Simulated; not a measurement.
# Mn2CrF6: what a guessed cell relaxes into, part 2 of 4

Where does this trial cell of Mn2CrF6 go when cell and atoms are let free?

DFT PBE, scalar-relativistic, plane waves, PAW. Earlier steps stand in the parts before.

## (3) Rough relaxation on the coarse mesh

The input, input.yaml:

```yaml
crystal:
  lattice:
    - [0.0, 3.79305426, 3.79305426]
    - [3.79305426, 0.0, 3.79305426]
    - [3.79305426, 3.79305426, 0.0]
  atoms:
    - { symbol: Mn, position: [0.25, 0.25, 0.25], spin: 4.0 }
    - { symbol: Mn, position: [0.75, 0.75, 0.75], spin: 4.0 }
    - { symbol: Cr, position: [0.0, 0.0, 0.0], spin: 3.0 }
    - { symbol: F, position: [0.5, 0.0, 0.0] }
    - { symbol: F, position: [0.0, 0.5, 0.5] }
    - { symbol: F, position: [0.0, 0.5, 0.0] }
    - { symbol: F, position: [0.5, 0.0, 0.5] }
    - { symbol: F, position: [0.0, 0.0, 0.5] }
    - { symbol: F, position: [0.5, 0.5, 0.0] }
basis:
  ecutwfc: 420
kpoints:
  mp_grid: { grid: [4, 4, 4] }
hamiltonian:
  xc: pbe
scf:
  occupations: { method: gaussian, width: 0.1 }
  lower_state_search: "off"
output:
  forces: true
  stress: true
  eigenvalues: true
  populations: true
magnetization:
  spin_polarized: true
relax:
  adjacent_minimum: "off"
  f_tol: 0.04
  max_steps: 70
  cell: { stress_tol: 0.4 }
```

Started as:

```console
dft run input.yaml --threads 1 --pin off --max-ram 2560MiB --backend cpu --events-out ev --progress --plain --runs-dir out
```

Log:

```text
Warning: RAYON_NUM_THREADS=1 ignored (pool sized by the plan → 1); use --threads N
Engine: dft, x86_64-unknown-linux-gnu
Pseudopotentials: kind: paw
Pseudopotential: Mn, paw, valence charge 15, recommended cutoff 420 eV (normal), Mn.paw
Pseudopotential: Cr, paw, valence charge 14, recommended cutoff 420 eV (normal), Cr.paw
Pseudopotential: F, paw, valence charge 7, recommended cutoff 420 eV (normal), F.paw
Functional definition: PBE
  parameter kappa = 0.804
  parameter beta = 0.06672455060314922
  exchange = pbe_x(kappa = kappa, mu = beta*pi^2/3)
  correlation = pbe_c(beta = beta)
Crystal: 9 atoms, lattice volume = 109.143 Å³
Basis set: ecut = 420 eV, 2109 PW (Γ), exchange–correlation on 72×72×72 points (8 copies of the dense FFT grid, shifted against one another)
Bands: 59, of which v1, the nominal top of the filled ones, is band 43 counted from 1 (42 counted from 0)
Symmetry: 48 space group operations
Space group: Fm-3m (ITA 225), of the structure as read, at distance tolerance 4.8e-5 Å
Magnetic group: BNS 225.116 (UNI 1618), of the structure as read, at distance tolerance 4.8e-5 Å
k-points: 8 of 64
Non-local potential: Mn, projectors of the file, l = 0: 3, l = 1: 2, l = 2: 3, l = 3: 1
Non-local potential: Cr, projectors of the file, l = 0: 3, l = 1: 2, l = 2: 3, l = 3: 1
Non-local potential: F, projectors of the file, l = 0: 2, l = 1: 2, l = 2: 1
PAW form: soft (Blöchl's): semilocal exchange-correlation on the pseudo side does not see the compensation charge
PAW one-centre angular grid: Mn, 590 points (default); XC on 64 Gauss nodes
PAW one-centre angular grid: Cr, 590 points (default); XC on 64 Gauss nodes
PAW one-centre angular grid: F, 110 points (default); XC on 64 Gauss nodes
Initial density: superposition of atomic densities (chi_scale 0.1, normalization cell, long waves kept (reshape's long-wave potential 0.12 eV rms))
Starting moments: Σ|m| = 11 μB on 3 of 9 sites
Initial wavefunctions: pseudopotential atomic-orbital guess
Functional: x = pbe(κ = 0.804, μ = 0.2195149727645171), c = pbe(β = 0.06672455060314922)
SCF iter   1: F=—  HF=-16056.406666 eV  |F-HF|=—  |Δ(HF+E_count)|=         —  Δρ=4.27e-1 (↑2.28e-1 ↓4.27e-1)  dr2=4.02e2  dr2_m=2.03e1  M=8.082 μB ∫|m|=8.082 μB  β_m=0.30  ethr=3.10e-3  ⟨swp⟩=5.3  Hψ=3304  notcnv=0  defer=21
preconditioner: auto → Kerker (q_TF=auto, 2.622 Å⁻¹)  [metal: Δε(μ)=0.021 eV  Ē_g=12.383 eV  σ=0.100 eV  W_gap=0.12  n_scr=26 (ndim 8)  ℏωp=28.0 eV  f_vac=0.111  D(μ)=16.25/eV (n_scr^D=258)]
spin=Collinear: Kerker preconditioning applied to the charge; magnetization (m = ρ↑ − ρ↓) channel mixes plain (no charge-response kernel on spin).
SCF iter   2: F=—  HF=-16029.303309 eV  |F-HF|=—  |Δ(HF+E_count)|=    2.71e1  Δρ=1.12e-1 (↑1.12e-1 ↓1.07e-1)  dr2=4.17e1  dr2_m=7.48e-1  M=11.621 μB ∫|m|=11.662 μB  β_m=0.30  ethr=3.10e-3  ⟨swp⟩=4.0  Hψ=2826  notcnv=0  defer=76
SCF iter   3: F=—  HF=-16025.036138 eV  |F-HF|=—  |Δ(HF+E_count)|=    4.27e0  Δρ=6.70e-2 (↑5.93e-2 ↓6.70e-2)  dr2=3.00e0  dr2_m=2.81e0  M=13.568 μB ∫|m|=13.569 μB  β_m=0.30  ethr=3.10e-3  ⟨swp⟩=3.5  Hψ=2062  notcnv=0  defer=77
Mixer restart at iter 3: flushing history
spin-set hold released at iteration 3 (the charge has settled, or the pull on large starting moments outlasts its swing): the magnetisation degrees of freedom join the quasi-Newton model from the next iteration; the mixer history was flushed
SCF iter   4: F=—  HF=-16024.995550 eV  |F-HF|=—  |Δ(HF+E_count)|=   4.06e-2  Δρ=4.38e-2 (↑4.38e-2 ↓4.28e-2)  dr2=1.27e0  dr2_m=1.52e0  M=13.581 μB ∫|m|=13.582 μB  β_m=0.57  ethr=3.10e-3  ⟨swp⟩=3.1  Hψ=1489  notcnv=0  defer=80
SCF iter   5: F=—  HF=-16025.408659 eV  |F-HF|=—  |Δ(HF+E_count)|=   4.13e-1  Δρ=1.93e-2 (↑1.27e-2 ↓1.93e-2)  dr2=5.21e-1  dr2_m=1.66e-1  M=13.974 μB ∫|m|=13.975 μB  β_m=0.64  ethr=1.48e-3  ⟨swp⟩=3.3  Hψ=1790  notcnv=0  defer=80
SCF iter   6: F=—  HF=-16025.443882 eV  |F-HF|=—  |Δ(HF+E_count)|=   3.52e-2  Δρ=2.66e-2 (↑2.66e-2 ↓4.23e-3)  dr2=7.82e-1  dr2_m=2.06e-1  M=13.966 μB ∫|m|=13.966 μB  β_m=0.70  ethr=6.06e-4  ⟨swp⟩=3.4  Hψ=1708  notcnv=0  defer=77
SCF iter   7: F=—  HF=-16025.423848 eV  |F-HF|=—  |Δ(HF+E_count)|=   2.00e-2  Δρ=6.51e-3 (↑6.51e-3 ↓2.79e-3)  dr2=1.52e-1  dr2_m=7.75e-3  M=14.000 μB ∫|m|=14.001 μB  β_m=0.67  ethr=6.06e-4  ⟨swp⟩=2.3  Hψ=1094  notcnv=0  defer=77
SCF iter   8: F=—  HF=-16025.423185 eV  |F-HF|=—  |Δ(HF+E_count)|=   6.63e-4  Δρ=5.62e-3 (↑5.62e-3 ↓1.74e-3)  dr2=1.04e-1  dr2_m=6.27e-3  M=14.000 μB ∫|m|=14.001 μB  β_m=0.84  ethr=1.77e-4  ⟨swp⟩=1.4  Hψ=968  notcnv=0  defer=77
SCF iter   9: F=—  HF=-16025.424220 eV  |F-HF|=—  |Δ(HF+E_count)|=   1.04e-3  Δρ=1.53e-3 (↑1.53e-3 ↓1.29e-3)  dr2=8.44e-3  dr2_m=7.66e-4  M=14.000 μB ∫|m|=14.000 μB  β_m=0.81  ethr=1.21e-4  ⟨swp⟩=2.0  Hψ=1086  notcnv=0  defer=77
SCF iter  10: F=—  HF=-16025.429268 eV  |F-HF|=—  |Δ(HF+E_count)|=   5.05e-3  Δρ=1.21e-3 (↑1.21e-3 ↓4.68e-4)  dr2=2.81e-3  dr2_m=3.15e-4  M=14.000 μB ∫|m|=14.000 μB  β_m=0.86  ethr=9.81e-6  ⟨swp⟩=2.2  Hψ=1464  notcnv=0  defer=75
SCF iter  11: F=—  HF=-16025.430952 eV  |F-HF|=—  |Δ(HF+E_count)|=   1.68e-3  Δρ=2.04e-4 (↑2.04e-4 ↓1.36e-4)  dr2=1.25e-4  dr2_m=4.23e-6  M=14.000 μB ∫|m|=14.000 μB  β_m=0.93  ethr=3.27e-6  ⟨swp⟩=2.0  Hψ=1238  notcnv=0  defer=75
SCF iter  12: F=—  HF=-16025.431390 eV  |F-HF|=—  |Δ(HF+E_count)|=   4.37e-4  Δρ=1.14e-4 (↑1.14e-4 ↓7.91e-5)  dr2=3.14e-5  dr2_m=2.92e-6  M=14.000 μB ∫|m|=14.000 μB  β_m=0.97  ethr=1.45e-7  ⟨swp⟩=2.1  Hψ=1434  notcnv=0  defer=75
SCF iter  13: F=—  HF=-16025.431405 eV  |F-HF|=—  |Δ(HF+E_count)|=   1.59e-5  Δρ=1.19e-4 (↑1.19e-4 ↓4.24e-5)  dr2=2.02e-5  dr2_m=2.60e-6  M=14.000 μB ∫|m|=14.000 μB  β_m=0.87  ethr=3.65e-8  ⟨swp⟩=2.5  Hψ=1575  notcnv=0  defer=75
SCF iter  14: F=—  HF=-16025.431404 eV  |F-HF|=—  |Δ(HF+E_count)|=   1.47e-6  Δρ=5.64e-5 (↑5.64e-5 ↓9.22e-6)  dr2=4.82e-6  dr2_m=6.63e-7  M=14.000 μB ∫|m|=14.000 μB  β_m=0.93  ethr=2.35e-8  ⟨swp⟩=1.7  Hψ=1071  notcnv=0  defer=75
SCF iter  15: F=—  HF=-16025.431404 eV  |F-HF|=—  |Δ(HF+E_count)|=   1.50e-7  Δρ=1.55e-5 (↑1.55e-5 ↓3.42e-6)  dr2=3.18e-7  dr2_m=5.99e-8  M=14.000 μB ∫|m|=14.000 μB  β_m=0.79  ethr=5.61e-9  ⟨swp⟩=1.5  Hψ=913  notcnv=0  defer=75
SCF iter  16: F=—  HF=-16025.431404 eV  |F-HF|=—  |Δ(HF+E_count)|=   1.66e-8  Δρ=8.32e-6 (↑8.32e-6 ↓1.36e-6)  dr2=1.10e-7  dr2_m=1.58e-8  M=14.000 μB ∫|m|=14.000 μB  β_m=0.90  ethr=1.16e-10  ⟨swp⟩=10.9  Hψ=3918  notcnv=0
SCF iter  17: F=-16025.431404 eV  HF=-16025.431404 eV  |F-HF|=8.31e-10  |Δ(HF+E_count)|=   2.04e-9  Δρ=3.98e-7 (↑3.98e-7 ↓3.84e-7)  dr2=5.64e-10  dr2_m=5.62e-12  M=14.000 μB ∫|m|=14.000 μB  ethr=1.16e-10  ⟨swp⟩=4.1  Hψ=2452  notcnv=0
SCF 1 converged in 17 iterations: F = -16025.431404 eV  dr2 = 5.64e-10
relax step   1: F+E_penalty+E_count = -16025.43140381 eV  Δ(F+E_penalty+E_count) = +0.000e0 eV  max|allowed force component| = 3.855e-19 eV/Å  Δτ_max = 0.0000 Å  P = +23.990 GPa  Ω = 109.143 Å³  (17 SCF iters, dr2 threshold 1.00e-7 eV, accepted)
[... from here on, the SCF cycles and remarks between the steps are left out ...]
relax step   2: F+E_penalty+E_count = -16026.47077758 eV  Δ(F+E_penalty+E_count) = -1.039e0 eV  max|allowed force component| = 1.867e-18 eV/Å  Δτ_max = 0.0000 Å  P = +8.741 GPa  Ω = 120.079 Å³  energy of the carried Pulay correction = -4.424e-2 eV  (13 SCF iters, dr2 threshold 9.00e-7 eV, accepted)
relax step   3: F+E_penalty+E_count = -16026.66319909 eV  Δ(F+E_penalty+E_count) = -1.924e-1 eV  max|allowed force component| = 1.100e-18 eV/Å  Δτ_max = 0.0000 Å  P = +1.153 GPa  Ω = 127.386 Å³  energy of the carried Pulay correction = -7.153e-2 eV  (15 SCF iters, dr2 threshold 9.00e-7 eV, accepted)
relax step   4: F+E_penalty+E_count = -16026.66335933 eV  Δ(F+E_penalty+E_count) = -1.602e-4 eV  max|allowed force component| = 1.152e-18 eV/Å  Δτ_max = 0.0000 Å  P = +0.051 GPa  Ω = 128.574 Å³  energy of the carried Pulay correction = -7.582e-2 eV  (9 SCF iters, dr2 threshold 9.00e-7 eV, accepted)
relax step   5: F+E_penalty+E_count = -16026.88273368 eV  Δ(F+E_penalty+E_count) = -2.194e-1 eV  max|allowed force component| = 1.160e-18 eV/Å  Δτ_max = 0.0000 Å  P = +2.858 GPa  Ω = 128.574 Å³  stress off target by 2.86e0 GPa  SCF on the basis re-selected at this cell (its energy is not comparable with the rows above)  (9 SCF iters)
relax step   6: F+E_penalty+E_count = -16026.90514294 eV  Δ(F+E_penalty+E_count) = -2.241e-2 eV  max|allowed force component| = 1.064e-18 eV/Å  Δτ_max = 0.0000 Å  P = +0.762 GPa  Ω = 131.711 Å³  energy of the carried Pulay correction = -1.260e-2 eV  (12 SCF iters, dr2 threshold 9.00e-7 eV, accepted)
relax step   7: F+E_penalty+E_count = -16026.90184825 eV  Δ(F+E_penalty+E_count) = +3.295e-3 eV  max|allowed force component| = 3.714e-19 eV/Å  Δτ_max = 0.0000 Å  P = -0.053 GPa  Ω = 133.036 Å³  energy of the carried Pulay correction = -1.880e-2 eV  (11 SCF iters, dr2 threshold 9.00e-7 eV, accepted)
relax step   8: F+E_penalty+E_count = -16026.92065654 eV  Δ(F+E_penalty+E_count) = -1.881e-2 eV  max|allowed force component| = 5.019e-19 eV/Å  Δτ_max = 0.0000 Å  P = +0.008 GPa  Ω = 133.036 Å³  stress off target by 8.08e-3 GPa  SCF on the basis re-selected at this cell (its energy is not comparable with the rows above)  (9 SCF iters)
basis re-selected at this cell: Δ(F+E_penalty+E_count) = -1.881e-2 eV, ΔP = +0.061 GPa vs the last step (what re-selecting the basis moved, of the pressure what is left beyond the Pulay correction that the steps carried, after the strain that the cell walked since its last selection, with what the two solves' SCF thresholds leave and, on support functions, any second-order correction that the steps lacked; it is no measure of the basis error at this ecutwfc). This SCF's stress stands 8.08e-3 GPa from its target on what of the cell is left free (relax.cell.stress_tol is 4.00e-1 GPa) and its largest allowed force component is 5.02e-19 eV/Å (relax.f_tol is 4.00e-2 eV/Å): within both
SCF converged after 9 iterations
an eigenvalue changed by more than its tolerance at an iteration that met the thresholds in force, so the SCF went on 1 time: the last check found none over its tolerance
Magnetization: 14.0000 μB (50.0000 up, 36.0000 down)
Absolute magnetization: 14.0034 μB (∫|ρ↑−ρ↓|, with the PAW one-centre terms)
Spin contamination: 0.0331 ħ² per cell (⟨S²⟩ above its minimum at these occupations)
Per-site moments (μB) at R_I (Å): [(3.855511645975675, 0.8356810067474063), (3.8555116459756733, 0.8356810067474062), (4.303388415348894, 1.1818314135597838), (0.07184183016395873, 0.8356810067474062), (0.07184183016395741, 0.8356810067474063), (0.07184183016395768, 0.8356810067474062), (0.07184183016395719, 0.8356810067474063), (0.07184183016395734, 0.8356810067474062), (0.07184183016395745, 0.8356810067474065)]
Free energy (F): -16026.920657 eV
Harris-Foulkes:  -16026.920657 eV  (|F-HF|=2.64e-10)
Internal energy: -16026.884189 eV  (E = F + TS)
E sigma→0 (E₀):  -16026.902423 eV
Entropy (-TS):   -0.036468 eV (-4.052 meV/atom)
Fermi energy:    5.852087 eV
--- Per-component energies (eV) ---
  E_band       = -1295.268744
  E_kinetic    = 2173.385459
  E_local      = -11433.019905  (includes V_loc(G=0)·N_el)
  E_nonlocal   = 1037.938510
  E_hartree    = 4628.441784
  E_xc         = -833.608643
  E_vxc        = -1066.049668  (∫ρ·V_xc dr)
  E_paw        = -5019.990100  (= ΣΔE_a)
  E_vpaw       = -1264.420492  (= ΣTr[D̂ρ^β])
  E_aug_tail   = 0.013005  (compensation charges beyond the density's cutoff)
  E_ewald      = -6580.044300
  E_smearing   = -0.036468  (= −TS)
  E_closure    = -0.000000  (closes the sum)
  Σ components = -16026.920657   (vs F -16026.920657, Δ=0.00e0)
--- Forces (eV/Å), atoms counted from 1 ---
  atom   1  Mn     0.00000000     0.00000000    -0.00000000
  atom   2  Mn    -0.00000000    -0.00000000     0.00000000
  atom   3  Cr    -0.00000000     0.00000000     0.00000000
  atom   4  F      0.00000000     0.00000000     0.00000000
  atom   5  F      0.00000000    -0.00000000     0.00000000
  atom   6  F      0.00000000    -0.00000000     0.00000000
  atom   7  F      0.00000000    -0.00000000    -0.00000000
  atom   8  F      0.00000000    -0.00000000     0.00000000
  atom   9  F      0.00000000    -0.00000000     0.00000000
  max |Σ_I F_I| component: 7.23e-20 eV/Å
--- Stress (GPa, compression-positive) ---
        0.008078      -0.000000      -0.000000
       -0.000000       0.008078      -0.000000
       -0.000000      -0.000000       0.008078
  P = ⅓ Tr σ = 0.0081 GPa (0.081 kbar)
--- Band table (eV; the first three rows and the last of 16) ---
  k-point 0 ↑: bands = ["-76.0943", "-76.0941", "-65.7976", "-44.8423", "-44.8423", "-44.8423", "-44.8387", "-44.8387", "-44.8387", "-37.2564", "-37.2564", "-37.2564", "-18.6107", "-18.1038", "-18.1038", "-18.1038", "-18.0690", "-18.0690", "-2.5176", "-1.5969", "-1.5969", "-1.1206", "-1.1206", "-1.1206", "-0.7969", "-0.7969", "-0.7969", "0.9348", "0.9348", "0.9348", "1.0372", "1.0372", "1.0372", "1.5679", "1.5679", "1.5679", "2.8845", "2.8845", "2.8845", "3.7347", "3.7347", "3.9925", "3.9925", "3.9925", "5.4841", "5.4841", "5.5244", "5.5244", "5.5244", "5.9455", "6.2803", "6.2803", "11.2442", "13.3382", "13.3382", "13.3382", "14.1859", "14.7079", "14.7079"]
[... 3 lines left out ...]
--- Relaxed structure (6 steps of the walk, 6 accepted, 2 SCFs on fresh bases) ---
  F+E_penalty+E_count = -16026.92065654 eV   max|allowed force component| = 5.019e-19 eV/Å   (the final SCF, on the basis selected at the relaxed cell)
  cell:  # Å, volume = 133.0362 Å³
    - [8.407363841989516e-34, 4.051786699381364, 4.051786699381365]
    - [4.051786699381364, 1.5668269013442148e-33, 4.051786699381365]
    - [4.051786699381364, 4.051786699381364, -6.369215041119491e-35]
  atoms:
    - { symbol: Mn, position: [0.25, 0.25, 0.25] }
    - { symbol: Mn, position: [0.7500000000000001, 0.7500000000000001, 0.7499999999999999] }
    - { symbol: Cr, position: [-2.1549429795141956e-34, 3.7016953600084794e-34, 6.0981776450280955e-34] }
    - { symbol: F, position: [0.5, 0.0, 0.0] }
    - { symbol: F, position: [0.0, 0.5, 0.5] }
    - { symbol: F, position: [0.0, 0.5, 0.0] }
    - { symbol: F, position: [0.5, 0.0, 0.5] }
    - { symbol: F, position: [-6.376378891254628e-34, -6.376378891254628e-34, 0.5] }
    - { symbol: F, position: [0.5, 0.5, 0.0] }
--- Löwdin populations: 9 sites ---
  site symbol       q [e]    m [muB]
     0     Mn     13.4991     4.3444
     1     Mn     13.4991     4.3444
     2     Cr     13.0686     4.6824
     3      F      7.6079     0.0907
     4      F      7.6079     0.0907
     5      F      7.6079     0.0907
     6      F      7.6079     0.0907
     7      F      7.6079     0.0907
     8      F      7.6079     0.0907
  spilling = 0.003325 (of n_electrons = 86.000000)
```

It took 41 s on 1 thread of Intel Xeon 6975P-C (Granite Rapids), shared host; peak memory 0.52 GiB.

The steps of the relaxation:

| step | energy from step 1 (eV/cell) | largest force component (eV/Å) | pressure (GPa) | volume (Å³) |
| --- | --- | --- | --- | --- |
| 1 | 0.0000 | 0.0000 | 23.99 | 109.14 |
| 2 | -1.0394 | 0.0000 | 8.74 | 120.08 |
| 3 | -1.2318 | 0.0000 | 1.15 | 127.39 |
| 4 | -1.2320 | 0.0000 | 0.05 | 128.57 |
| 5 | -1.4513 | 0.0000 | 2.86 | 128.57 |
| 6 | -1.4737 | 0.0000 | 0.76 | 131.71 |
| 7 | -1.4704 | 0.0000 | -0.05 | 133.04 |
| 8 | -1.4893 | 0.0000 | 0.01 | 133.04 |

Step 1 is the start. Steps 5, 8 each repeat the geometry before them on a plane-wave basis chosen anew, so the energy can jump there without any move. The walk judges its steps with a correction for the finite basis (Pulay term) that this column leaves out, so accepted steps can climb here and lower ones be refused.

Lengths and angles in the start's conventional setting:

|  | before | after | change |
| --- | --- | --- | --- |
| a (Å) | 7.586 | 8.104 | +6.8 % |
| b (Å) | 7.586 | 8.104 | +6.8 % |
| c (Å) | 7.586 | 8.104 | +6.8 % |
| volume (Å³/atom) | 12.13 | 14.78 | +21.9 % |
| shortest distance (Å) | 1.897 | 2.026 | +6.8 % |
| space group (0.01 Å) | Fm-3m | Fm-3m | same |

Forces and stress were held to the start's 48 operations: a distortion of lower symmetry was not tested.

Per atom:

```csv
atom,moment in the atom's sphere (μB),Löwdin electrons
Mn1,3.86,13.50
Mn2,3.86,13.50
Cr3,4.30,13.07
F4,0.07,7.61
F5,0.07,7.61
F6,0.07,7.61
F7,0.07,7.61
F8,0.07,7.61
F9,0.07,7.61
```

The Löwdin counts miss 0.29 of the 86 electrons, which the atomic orbitals do not span, so they are no charges.

[end of part 2 of 4]
